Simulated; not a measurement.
# In2SiS: one candidate of a structure search, part 2 of 2

Aim: relax a trial structure of In2SiS and see where it ends.

DFT PBE, scalar-relativistic, plane waves, PAW. Earlier steps stand in the parts before.

### 4 Variant: mp_grid.shift [0.5, 0.5, 0.5]

Input file input.yaml:

```yaml
crystal:
  lattice:
    - [4.9880205369, 0.0, 0.0]
    - [0.0, 4.9880205369, 0.0]
    - [0.0, 0.0, 3.4315352751]
  atoms:
    - { symbol: In, position: [0.0, 0.5, 0.5] }
    - { symbol: In, position: [0.5, 0.0, 0.5] }
    - { symbol: Si, position: [0.0, 0.0, 0.0] }
    - { symbol: S, position: [0.5, 0.5, 0.0] }
basis:
  ecutwfc: 420
kpoints:
  mp_grid: { grid: [10, 10, 10], shift: [0.5, 0.5, 0.5] }
hamiltonian:
  xc: pbe
scf:
  occupations: { method: gaussian, width: 0.1 }
output:
  forces: true
  eigenvalues: true
  stress: true
```

On the command line:

```console
$ dft run input.yaml --threads 1 --pin off --max-ram 2560MiB --backend cpu --events-out ev --progress --plain --runs-dir out
```

Log, shortened:

```text
Warning: RAYON_NUM_THREADS=1 ignored (pool sized by the plan → 1); use --threads N
[...]
Pseudopotentials: kind: paw
Pseudopotential: In, paw, valence charge 13, recommended cutoff 420 eV (normal), In.paw
Pseudopotential: Si, paw, valence charge 4, recommended cutoff 420 eV (normal), Si.paw
Pseudopotential: S, paw, valence charge 6, recommended cutoff 420 eV (normal), S.paw
Functional definition: PBE
[...]
Crystal: 4 atoms, lattice volume = 85.378 Å³
Basis set: ecut = 420 eV, 1671 PW (Γ), exchange–correlation on 72×72×48 points (8 copies of the dense FFT grid, shifted against one another)
Bands: 22, of which v1, the nominal top of the filled ones, is band 18 counted from 1 (17 counted from 0)
Symmetry: 16 space group operations
Space group: P4/mmm (ITA 123), of the structure as read, at distance tolerance 4.4e-5 Å
k-points: 75 of 1000
[...]
SCF iter   1: F=—  HF=-12732.778221 eV  |F-HF|=—  |Δ(HF+E_count)|=         —  Δρ=1.84e-3  dr2=5.16e-3  ethr=1.77e-3  ⟨swp⟩=6.0  Hψ=7922  notcnv=0
[...]
SCF iter   6: F=-12732.775688 eV  HF=-12732.775688 eV  |F-HF|=2.45e-8  |Δ(HF+E_count)|=   3.48e-8  Δρ=8.80e-6  dr2=6.28e-8  ethr=2.78e-10  ⟨swp⟩=3.7  Hψ=7520  notcnv=0
[...]
SCF converged after 6 iterations
Free energy (F): -12732.775688 eV
[...]
E sigma→0 (E₀):  -12732.770842 eV
Entropy (-TS):   -0.009693 eV (-2.423 meV/atom)
Fermi energy:    9.412547 eV
[...]
--- Forces (eV/Å), atoms counted from 1 ---
  atom   1  In     0.00000000     0.00000000     0.00000000
  atom   2  In    -0.00000000     0.00000000     0.00000000
  atom   3  Si    -0.00000000     0.00000000     0.00000000
  atom   4  S      0.00000000     0.00000000     0.00000000
[...]
--- Stress (GPa, compression-positive) ---
        0.358639       0.000000       0.000000
        0.000000       0.358639       0.000000
        0.000000       0.000000      -0.486854
  P = ⅓ Tr σ = 0.0768 GPa (0.768 kbar)
--- Band table (eV; the first three rows and the last of 75) ---
[... band rows left out ...]
[...]
```

Run time: 6 s. Hardware: 1 thread of Arm Neoverse V2, shared host; peak memory 0.4 GiB.

| run | ending | energy change | pressure (GPa) | gap (eV) | force (eV/Å) | cycles | time |
| --- | --- | --- | --- | --- | --- | --- | --- |
| step 3 | converged | 0 | 0.0 | 0.00 | 0.00 | - | 2.2 min |
| variant | converged | +8.5 meV/atom | 0.1 | 0.00 | 0.00 | 6 | 6 s |

Changing the k-point mesh moves the energy by +8.5 meV/atom. The energy is not variational in the mesh, so the sign tells nothing.

### 5 Second relaxation, mesh chosen anew

Input file input.yaml:

```yaml
crystal:
  lattice:
    - [4.9880205369, 0.0, 0.0]
    - [0.0, 4.9880205369, 0.0]
    - [0.0, 0.0, 3.4315352751]
  atoms:
    - { symbol: In, position: [0.0, 0.5, 0.5] }
    - { symbol: In, position: [0.5, 0.0, 0.5] }
    - { symbol: Si, position: [0.0, 0.0, 0.0] }
    - { symbol: S, position: [0.5, 0.5, 0.0] }
basis:
  ecutwfc: 420
kpoints:
  mp_grid: { grid: [10, 10, 14] }
hamiltonian:
  xc: pbe
scf:
  occupations: { method: gaussian, width: 0.1 }
output:
  forces: true
  stress: true
  eigenvalues: true
  write_density: true
  write_potential: true
  elf: true
  volumetric_format: npy
relax:
  adjacent_minimum: "off"
  f_tol: 0.01
  max_steps: 80
  cell: { stress_tol: 0.05 }
```

On the command line:

```console
$ dft run input.yaml --threads 1 --pin off --max-ram 2560MiB --backend cpu --events-out ev --progress --plain --runs-dir out
```

Log, shortened:

```text
Warning: RAYON_NUM_THREADS=1 ignored (pool sized by the plan → 1); use --threads N
[...]
[... 5 set-up lines as earlier in the session ...]
[...]
Crystal: 4 atoms, lattice volume = 85.378 Å³
Basis set: ecut = 420 eV, 1671 PW (Γ), exchange–correlation on 72×72×48 points (8 copies of the dense FFT grid, shifted against one another)
Bands: 22, of which v1, the nominal top of the filled ones, is band 18 counted from 1 (17 counted from 0)
[... 2 set-up lines as earlier in the session ...]
k-points: 168 of 1400
[...]
  atom   3  Si    -0.00000000     0.00000000     0.00000000
  atom   4  S      0.00000000     0.00000000     0.00000000
[...]
--- Stress (GPa, compression-positive) ---
        0.020680       0.000000       0.000000
        0.000000       0.020680       0.000000
        0.000000       0.000000       0.042788
  P = ⅓ Tr σ = 0.0280 GPa (0.280 kbar)
--- Band table (eV; the first three rows and the last of 168) ---
[... band rows left out ...]
[...]
--- Relaxed structure (3 steps of the walk, 3 accepted, 1 SCFs on fresh bases) ---
  F+E_penalty+E_count = -12732.79283227 eV   max|allowed force component| = 3.461e-29 eV/Å   (the final SCF, on the basis selected at the relaxed cell)
  cell:  # Å, volume = 85.2058 Å³
    - [5.014203051922731, 0.0, 0.0]
    - [0.0, 5.014203051922731, 0.0]
    - [0.0, 0.0, 3.3889511370063663]
  atoms:
    - { symbol: In, position: [9.709335977188496e-37, 0.5, 0.49999999999999994] }
    - { symbol: In, position: [0.5, -1.2254501718781596e-37, 0.49999999999999994] }
    - { symbol: Si, position: [-3.487819719960916e-37, 2.827961935103445e-38, 0.0] }
    - { symbol: S, position: [0.5, 0.5, 0.0] }
```

Run time: 63 s. Hardware: 1 thread of Arm Neoverse V2, shared host; peak memory 0.55 GiB.

Relaxation path:

| step | energy from step 1 (eV/cell) | largest force component (eV/Å) | pressure (GPa) | volume (Å³) |
| --- | --- | --- | --- | --- |
| 1 | 0.0000 | 0.0000 | 0.01 | 85.38 |
| 2 | -0.0026 | 0.0000 | -0.07 | 85.38 |
| 3 | -0.0028 | 0.0000 | 0.03 | 85.21 |
| 4 | -0.0027 | 0.0000 | 0.03 | 85.21 |

Step 1 is the start. Step 4 repeats the geometry before it on a plane-wave basis chosen anew for that cell, so its energy need not be comparable with the rows above.

|  | before | after | change |
| --- | --- | --- | --- |
| a (Å) | 4.988 | 5.014 | +0.5 % |
| b (Å) | 4.988 | 5.014 | +0.5 % |
| c (Å) | 3.432 | 3.389 | -1.2 % |
| volume (Å³/atom) | 21.34 | 21.30 | -0.2 % |
| shortest distance (Å) | 3.027 | 3.026 | 0.0 % |
| space group (0.01 Å) | P4/mmm | P4/mmm | same |

Forces and stress were held to the start's 16 operations: a distortion of lower symmetry was not tested.

Density in a lattice plane of the grid's cell (edges 5.01 and 3.39 Å, at 0.000 of the third edge), which holds In and Si.

Ten even steps from ' ' (0.04 e/Å³) to '@' (12.47 e/Å³):
```
                                                
                                                
                                                
                      ......                    
                  ..::--==--::..                
                  ..==**%%**==..                
                  ::++%%@@%%++::                
                  ..==**%%**==..                
                  ..::--==--::..                
                      ......                    
                                                
                                                
                                                
                                                
```
Columns run along the first of these edges and rows up along the second, over one cell in 24 and 14 even steps from the bottom left corner. Atoms in the plane (fractional): In at (0.50, 0.50), Si at (1.00, 0.00).

ELF in the same plane.

Values, 8 rows by 12 columns:
```
0.49 0.63 0.80 0.58 0.30 0.22 0.20 0.22 0.30 0.58 0.80 0.63
0.69 0.73 0.68 0.43 0.25 0.27 0.27 0.27 0.25 0.43 0.68 0.73
0.44 0.43 0.40 0.30 0.27 0.14 0.04 0.14 0.27 0.30 0.40 0.43
0.19 0.22 0.29 0.27 0.26 0.04 0.00 0.04 0.26 0.27 0.29 0.22
0.44 0.43 0.40 0.30 0.27 0.14 0.04 0.14 0.27 0.30 0.40 0.43
0.69 0.73 0.68 0.43 0.25 0.27 0.27 0.27 0.25 0.43 0.68 0.73
0.49 0.63 0.80 0.58 0.30 0.22 0.20 0.22 0.30 0.58 0.80 0.63
0.78 0.53 0.79 0.64 0.30 0.17 0.15 0.17 0.30 0.64 0.79 0.53
```
Columns run along the first of these edges and rows up along the second, over one cell in 12 and 8 even steps from the bottom left corner. Atoms in the plane (fractional): In at (0.50, 0.50), Si at (1.00, 0.00).

Both are smooth fields of the valence electrons: close to the nuclei they are not physical.

The highest ELF values outside the cores: 0.87 in the shell around S, 0.8 Å from S; 0.81 in the shell around Si, 0.9 Å from Si; 0.81 beside Si, off the lines to its neighbours, 1.0 Å from Si.

### 6 What came out

This closing draws on all 2 parts. Changes of volume or cell count from the first structure of part 1.

| quantity | value |
| --- | --- |
| symmetry at the end (tolerance 0.05 Å) | space group P4/mmm (No. 123) |
| conventional cell | a = 5.014 Å, b = 5.014 Å, c = 3.389 Å, α = 90.00°, β = 90.00°, γ = 90.00° |
| volume | 21.30 Å³/atom |
| energy over the elements | +0.19 eV/atom |
| gap on the mesh | none (metal) |

The space group P4/mmm (No. 123) is kept, and the volume per atom shrinks by 5.7 % from the first guess. With a positive formation energy it can't be a ground state. No finished test with a distortion of lower symmetry is shown, so the end may be a saddle point. The final runs have no spin polarisation, so no magnetic state was tried and one may lie lower.
